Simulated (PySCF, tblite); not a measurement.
# CH₁₀Cl₂FNOSi₃Ti, a small molecule taken as a stand-in for a surface group (Si site with back bonds O[SiH3], C[SiH3], F): infrared bands, NMR shifts and core binding energies, part 2 of 2

tblite 0.8.0 and PySCF 2.14.0. Atoms count from 0, parts from 1. Earlier steps stand in the parts before.

### Step 5. X-ray photoelectron lines: SCAN, X2C

The job: settings as JSON, then the geometry in Å.

```
{"job": {"kind": "xps", "holes": 4}, "charge": 0, "multiplicity": 1}
Si    -0.060942    -0.354980    -0.840834
O     -1.092140     0.627237     0.065088
Si    -2.104428     1.524790     0.999463
C      1.741801     0.370336    -0.558432
Si     2.016458     2.222836    -0.864974
F     -0.350676     0.017424    -2.373816
Ti    -0.504913    -2.743026    -0.292448
Cl     1.208033    -3.945007    -0.805461
Cl    -2.313271    -3.415736    -1.229219
N     -0.697191    -2.609094     1.499018
H     -1.297178     2.273577     1.941417
H     -2.859928     2.406388     0.136413
H     -2.977346     0.599196     1.698064
H      2.428627    -0.201287    -1.207757
H      2.065182     0.127568     0.468746
H      1.253146     3.026025     0.076868
H      3.427835     2.532166    -0.679163
H      1.643834     2.597503    -2.218467
H      0.021222    -2.711013     2.204899
H     -1.548122    -2.344903     1.980595
```

Method: delta-SCF UKS SCAN, pcX-2 on the ionised atom, pcseg-1 elsewhere, spin-free X2C.

What it wrote:

```text
ground state, core basis on atom 0 (Si), 269 functions
  cycle   1  E = -2920.45856537  |g| = 1.12e+00
  cycle   2  E = -2905.75543219  |g| = 7.14e+00
  cycle   3  E = -2920.46548350  |g| = 1.03e+00
  cycle   4  E = -2920.41204289  |g| = 1.16e+00
  cycle   5  E = -2920.70659946  |g| = 2.55e-01
  cycle   6  E = -2920.71956435  |g| = 1.35e-01
  cycle   7  E = -2920.72420086  |g| = 3.35e-02
  cycle   8  E = -2920.72441513  |g| = 1.69e-02
  cycle   9  E = -2920.72448725  |g| = 6.44e-03
  cycle  10  E = -2920.72449499  |g| = 1.89e-03
  cycle  11  E = -2920.72449416  |g| = 7.62e-04
  cycle  12  E = -2920.72449589  |g| = 1.40e-04
  E(ground) = -2920.70100315 Eh
hole in Si 2p of atom 0
  cycle   1  E = -2916.42516943  |g| = 1.25e+00
  cycle   2  E = -2915.64745122  |g| = 1.60e+00
  cycle   3  E = -2916.36025916  |g| = 7.96e-01
  cycle   4  E = -2915.84877980  |g| = 1.52e+00
  cycle   5  E = -2916.65690495  |g| = 5.01e-01
  cycle   6  E = -2916.75643712  |g| = 1.67e-01
  cycle   7  E = -2916.77061058  |g| = 4.92e-02
  cycle   8  E = -2916.77183444  |g| = 1.84e-02
  cycle   9  E = -2916.77196958  |g| = 6.17e-03
  cycle  10  E = -2916.77198520  |g| = 1.67e-03
  cycle  11  E = -2916.77198901  |g| = 4.64e-04
  E(ion) = -2916.75784723 Eh   <S^2> = 0.7528   hole on atom = 1.003   binding energy = 107.299 eV
  2p3/2 = 107.143 eV   2p1/2 = 107.772 eV
ground state, core basis on atom 1 (O), 258 functions
  cycle   1  E = -2920.64995928  |g| = 1.17e-01
  cycle   2  E = -2920.64448002  |g| = 1.77e-01
  cycle   3  E = -2920.64865857  |g| = 9.57e-02
  cycle   4  E = -2920.64737918  |g| = 1.19e-01
  cycle   5  E = -2920.65112224  |g| = 6.83e-03
  cycle   6  E = -2920.65113241  |g| = 3.15e-03
  cycle   7  E = -2920.65113544  |g| = 1.30e-03
  cycle   8  E = -2920.65113563  |g| = 3.52e-04
  E(ground) = -2920.66653358 Eh
hole in O 1s of atom 1
  cycle   1  E = -2900.05631882  |g| = 2.24e+00
  cycle   2  E = -2899.50172935  |g| = 2.25e+00
  cycle   3  E = -2900.81948416  |g| = 4.65e-01
  cycle   4  E = -2900.51844830  |g| = 9.34e-01
  cycle   5  E = -2900.87455264  |g| = 2.35e-01
  cycle   6  E = -2900.89271171  |g| = 1.56e-01
  cycle   7  E = -2900.90319834  |g| = 5.07e-02
  cycle   8  E = -2900.90468369  |g| = 1.14e-02
  cycle   9  E = -2900.90473587  |g| = 5.43e-03
  cycle  10  E = -2900.90474904  |g| = 2.34e-03
  cycle  11  E = -2900.90475493  |g| = 6.58e-04
  cycle  12  E = -2900.90475147  |g| = 4.29e-04
  E(ion) = -2900.92108801 Eh   <S^2> = 0.7623   hole on atom = 1.000   binding energy = 537.301 eV
ground state, core basis on atom 3 (C), 258 functions
  cycle   1  E = -2920.61355648  |g| = 1.28e-01
  cycle   2  E = -2920.60578508  |g| = 2.31e-01
  cycle   3  E = -2920.61549003  |g| = 4.25e-02
  cycle   4  E = -2920.61449000  |g| = 7.23e-02
  cycle   5  E = -2920.61596433  |g| = 9.60e-03
  cycle   6  E = -2920.61598659  |g| = 1.89e-03
  cycle   7  E = -2920.61598998  |g| = 7.33e-04
  cycle   8  E = -2920.61598962  |g| = 2.90e-04
  E(ground) = -2920.63378244 Eh
hole in C 1s of atom 3
  cycle   1  E = -2909.37942766  |g| = 1.51e+00
  cycle   2  E = -2908.49752230  |g| = 1.92e+00
  cycle   3  E = -2909.91317734  |g| = 3.81e-01
  cycle   4  E = -2909.93739836  |g| = 2.90e-01
  cycle   5  E = -2909.93662344  |g| = 2.91e-01
  cycle   6  E = -2909.97595303  |g| = 7.91e-02
  cycle   7  E = -2909.97830076  |g| = 2.75e-02
  cycle   8  E = -2909.97864745  |g| = 1.17e-02
  cycle   9  E = -2909.97871080  |g| = 4.03e-03
  cycle  10  E = -2909.97871809  |g| = 1.79e-03
  cycle  11  E = -2909.97871723  |g| = 1.07e-03
  cycle  12  E = -2909.97871723  |g| = 5.46e-04
  cycle  13  E = -2909.97871754  |g| = 1.57e-04
  E(ion) = -2909.99442081 Eh   <S^2> = 0.7696   hole on atom = 1.000   binding energy = 289.512 eV
ground state, core basis on atom 5 (F), 258 functions
  cycle   1  E = -2920.66198787  |g| = 1.28e-01
  cycle   2  E = -2920.66035838  |g| = 1.21e-01
  cycle   3  E = -2920.66103872  |g| = 8.66e-02
  cycle   4  E = -2920.65957927  |g| = 1.05e-01
  cycle   5  E = -2920.66254610  |g| = 5.01e-03
  cycle   6  E = -2920.66254811  |g| = 2.59e-03
  cycle   7  E = -2920.66255266  |g| = 5.89e-04
  cycle   8  E = -2920.66255198  |g| = 2.38e-04
  E(ground) = -2920.68166187 Eh
hole in F 1s of atom 5
  cycle   1  E = -2894.33051349  |g| = 2.59e+00
  cycle   2  E = -2894.23250631  |g| = 2.14e+00
  cycle   3  E = -2895.16041825  |g| = 4.29e-01
  cycle   4  E = -2894.61372424  |g| = 1.21e+00
  cycle   5  E = -2895.21123693  |g| = 2.37e-01
  cycle   6  E = -2895.22773623  |g| = 1.69e-01
  cycle   7  E = -2895.24157690  |g| = 5.26e-02
  cycle   8  E = -2895.24311763  |g| = 1.20e-02
  cycle   9  E = -2895.24315316  |g| = 7.79e-03
  cycle  10  E = -2895.24318495  |g| = 1.52e-03
  cycle  11  E = -2895.24318566  |g| = 4.72e-04
  E(ion) = -2895.26791053 Eh   <S^2> = 0.7569   hole on atom = 1.000   binding energy = 691.543 eV
```

Run time: 52 s. Hardware: 1 thread of AMD EPYC 9R45, shared host; peak memory 1.1 GiB.

Binding energies by hole, beside the orbital energy of the ground state; the difference holds orbital relaxation and, for a density functional, its self-interaction error:

```
       hole  stands for                    environment  ΔSCF (eV; 2p as the shell's mean)  −ε (eV)   ⟨S²⟩
Si2p on Si0         Si0  silicon bonded to C, F, O, Ti                             107.35     97.1  0.753
  O1s on O1          O1          oxygen bonded to 2 Si                             537.30    516.4  0.762
  C1s on C3          C3     carbon bonded to 2 Si, 2 H                             289.51    273.4  0.770
  F1s on F5          F5          fluorine bonded to Si                             691.54    666.1  0.757
```

With the spin-orbit splitting: Si0 2p3/2 107.14, 2p1/2 107.77 eV. The table gives each 2p level as the mean over the whole 2p shell (two parts 2p3/2, one part 2p1/2), which differs a little from the single hole in the log.

### Step 6. Nuclear shieldings: OPBE/pcSseg-1 in water

Settings changed since step 5:

```diff
@@ -1,2 +1,2 @@
-{"job": {"kind": "xps", "holes": 4}, "charge": 0, "multiplicity": 1}
+{"job": {"kind": "nmr", "xc": "OPBE", "basis": "pcSseg-1", "pop": false, "solvent": "water", "scf": {"guess": "atom"}}, "charge": 0, "multiplicity": 1}
 Si    -0.060942    -0.354980    -0.840834
```

Level: GIAO OPBE/pcSseg-1 NMR shielding, non-relativistic, IEF-PCM water.

What it wrote:

```text
final grid: 171256 points
cycle   1  E = -2911.4266931512  dE =  1.768e+00  |g| = 1.870e+00  |ddm| = 4.869e+00
cycle   2  E = -2909.2097207493  dE =  2.217e+00  |g| = 3.369e+00  |ddm| = 5.433e+00
cycle   3  E = -2912.0541601867  dE = -2.844e+00  |g| = 7.180e-01  |ddm| = 4.657e+00
cycle   4  E = -2911.9218789512  dE =  1.323e-01  |g| = 1.154e+00  |ddm| = 1.105e+00
cycle   5  E = -2912.1276701110  dE = -2.058e-01  |g| = 4.203e-01  |ddm| = 8.540e-01
cycle   6  E = -2912.1580493249  dE = -3.038e-02  |g| = 1.970e-01  |ddm| = 4.454e-01
cycle   7  E = -2912.1655093235  dE = -7.460e-03  |g| = 6.263e-02  |ddm| = 1.297e-01
cycle   8  E = -2912.1663404308  dE = -8.311e-04  |g| = 1.744e-02  |ddm| = 5.272e-02
cycle   9  E = -2912.1664047392  dE = -6.431e-05  |g| = 1.800e-03  |ddm| = 1.237e-02
cycle  10  E = -2912.1664053593  dE = -6.201e-07  |g| = 9.888e-04  |ddm| = 3.464e-03
cycle  11  E = -2912.1664056097  dE = -2.504e-07  |g| = 2.097e-04  |ddm| = 1.414e-03
cycle  12  E = -2912.1664056207  dE = -1.101e-08  |g| = 5.768e-05  |ddm| = 2.963e-04
cycle  13  E = -2912.1664056214  dE = -6.103e-10  |g| = 2.205e-05  |ddm| = 6.458e-05
converged SCF energy = -2912.1664056214

GIAO shielding tensors (ppm)
atom      isotropic    diamagn.    paramagn.     s11        s22        s33       span
  0 Si     359.975     880.141    -520.166    329.705    353.333    396.888     67.183
  1 O      261.205     401.643    -140.438    207.876    256.084    319.655    111.779
  2 Si     399.700     882.300    -482.600    359.291    366.243    473.566    114.275
  3 C      181.097     261.515     -80.418    166.127    178.983    198.182     32.055
  4 Si     433.860     880.903    -447.042    410.162    413.871    477.548     67.385
  5 F      299.282     469.802    -170.520    234.711    327.332    335.804    101.093
  6 Ti   -1355.749    1612.544   -2968.294  -2010.215  -1196.939   -860.093   1150.122
  7 Cl     199.258    1151.264    -952.005   -355.054     14.502    938.327   1293.381
  8 Cl     209.008    1150.936    -941.928   -368.726     54.264    941.484   1310.210
  9 N      -37.417     326.974    -364.392   -426.963    126.445    188.266    615.228
 10 H       26.531      31.098      -4.567     23.053     25.689     30.851      7.798
 11 H       26.554      29.517      -2.963     23.268     24.921     31.473      8.204
 12 H       26.371      30.651      -4.280     23.295     24.620     31.197      7.902
 13 H       31.279      31.177       0.102     27.451     28.297     38.089     10.638
 14 H       31.107      34.662      -3.555     27.721     28.062     37.539      9.818
 15 H       27.827      30.066      -2.239     23.996     27.209     32.276      8.279
 16 H       27.865      28.504      -0.639     24.399     25.560     33.637      9.238
 17 H       27.930      29.049      -1.119     24.523     26.580     32.687      8.164
 18 H       20.369      32.054     -11.685      9.576     24.097     27.436     17.860
 19 H       20.076      32.134     -12.058      9.144     23.007     28.077     18.933
```

Wall time 37 s (1 thread of AMD EPYC 9R45, shared host); peak memory 1.5 GiB.

In short: σ C3 181.1, Si0 360.0, Si2 399.7, Si4 433.9, H19 20.08, H18 20.37 ppm.

### Step 7. Side by side: NMR shifts

Isotropic shieldings (ppm) of some atoms, chosen among heavy atoms and hydrogens apart, with basis size and wall time:

| run | H19 | H18 | Si2 | Ti6 | Cl8 | Cl7 | N9 | functions | time |
| --- | --- | --- | --- | --- | --- | --- | --- | --- | --- |
| PBE0/pcSseg-1 | 21.19 | 21.50 | 393.4 | -1408 | 127 | 133 | -25.8 | 283 | 59 s |
| OPBE/pcSseg-1 in water | 20.08 | 20.37 | 399.7 | -1356 | 209 | 199 | -37.4 | 283 | 37 s |

### Step 8. Summary of results

This closing draws on all 2 parts.

| quantity | value |
| --- | --- |
| strongest single infrared mode (GFN1-xTB) | 850 cm⁻¹ |
| shieldings of C, H (PBE0/pcSseg-1) | C3 179.7, H19 21.2, H18 21.5, H12 26.7, H11 26.7, H10 26.7, H17 27.9, H16 27.9 ppm and more |
| Si2p binding energies, SCAN/pcX-2 (standing for 1 of 3 atoms) | Si0 107.35 eV |
| O1s binding energies, SCAN/pcX-2 | O1 537.30 eV |
| C1s binding energies, SCAN/pcX-2 | C3 289.51 eV |
| F1s binding energies, SCAN/pcX-2 | F5 691.54 eV |
| range of the shielding of Cl8 | 127 to 209 ppm |

At GFN1-xTB the lowest mode is imaginary (12i cm⁻¹), so the geometry is not a minimum there. In ppm, Cl8 moves most: its shielding spreads over 82 ppm, from 127 (PBE0/pcSseg-1) to 209 (OPBE/pcSseg-1 in water). Tight-binding geometries are rough for metal atoms; that holds for every run here that uses one unrelaxed. A capped cluster stands for the solid here, so long-range fields and strain are missing, and bands or shifts of the capping hydrogens have no counterpart in it.
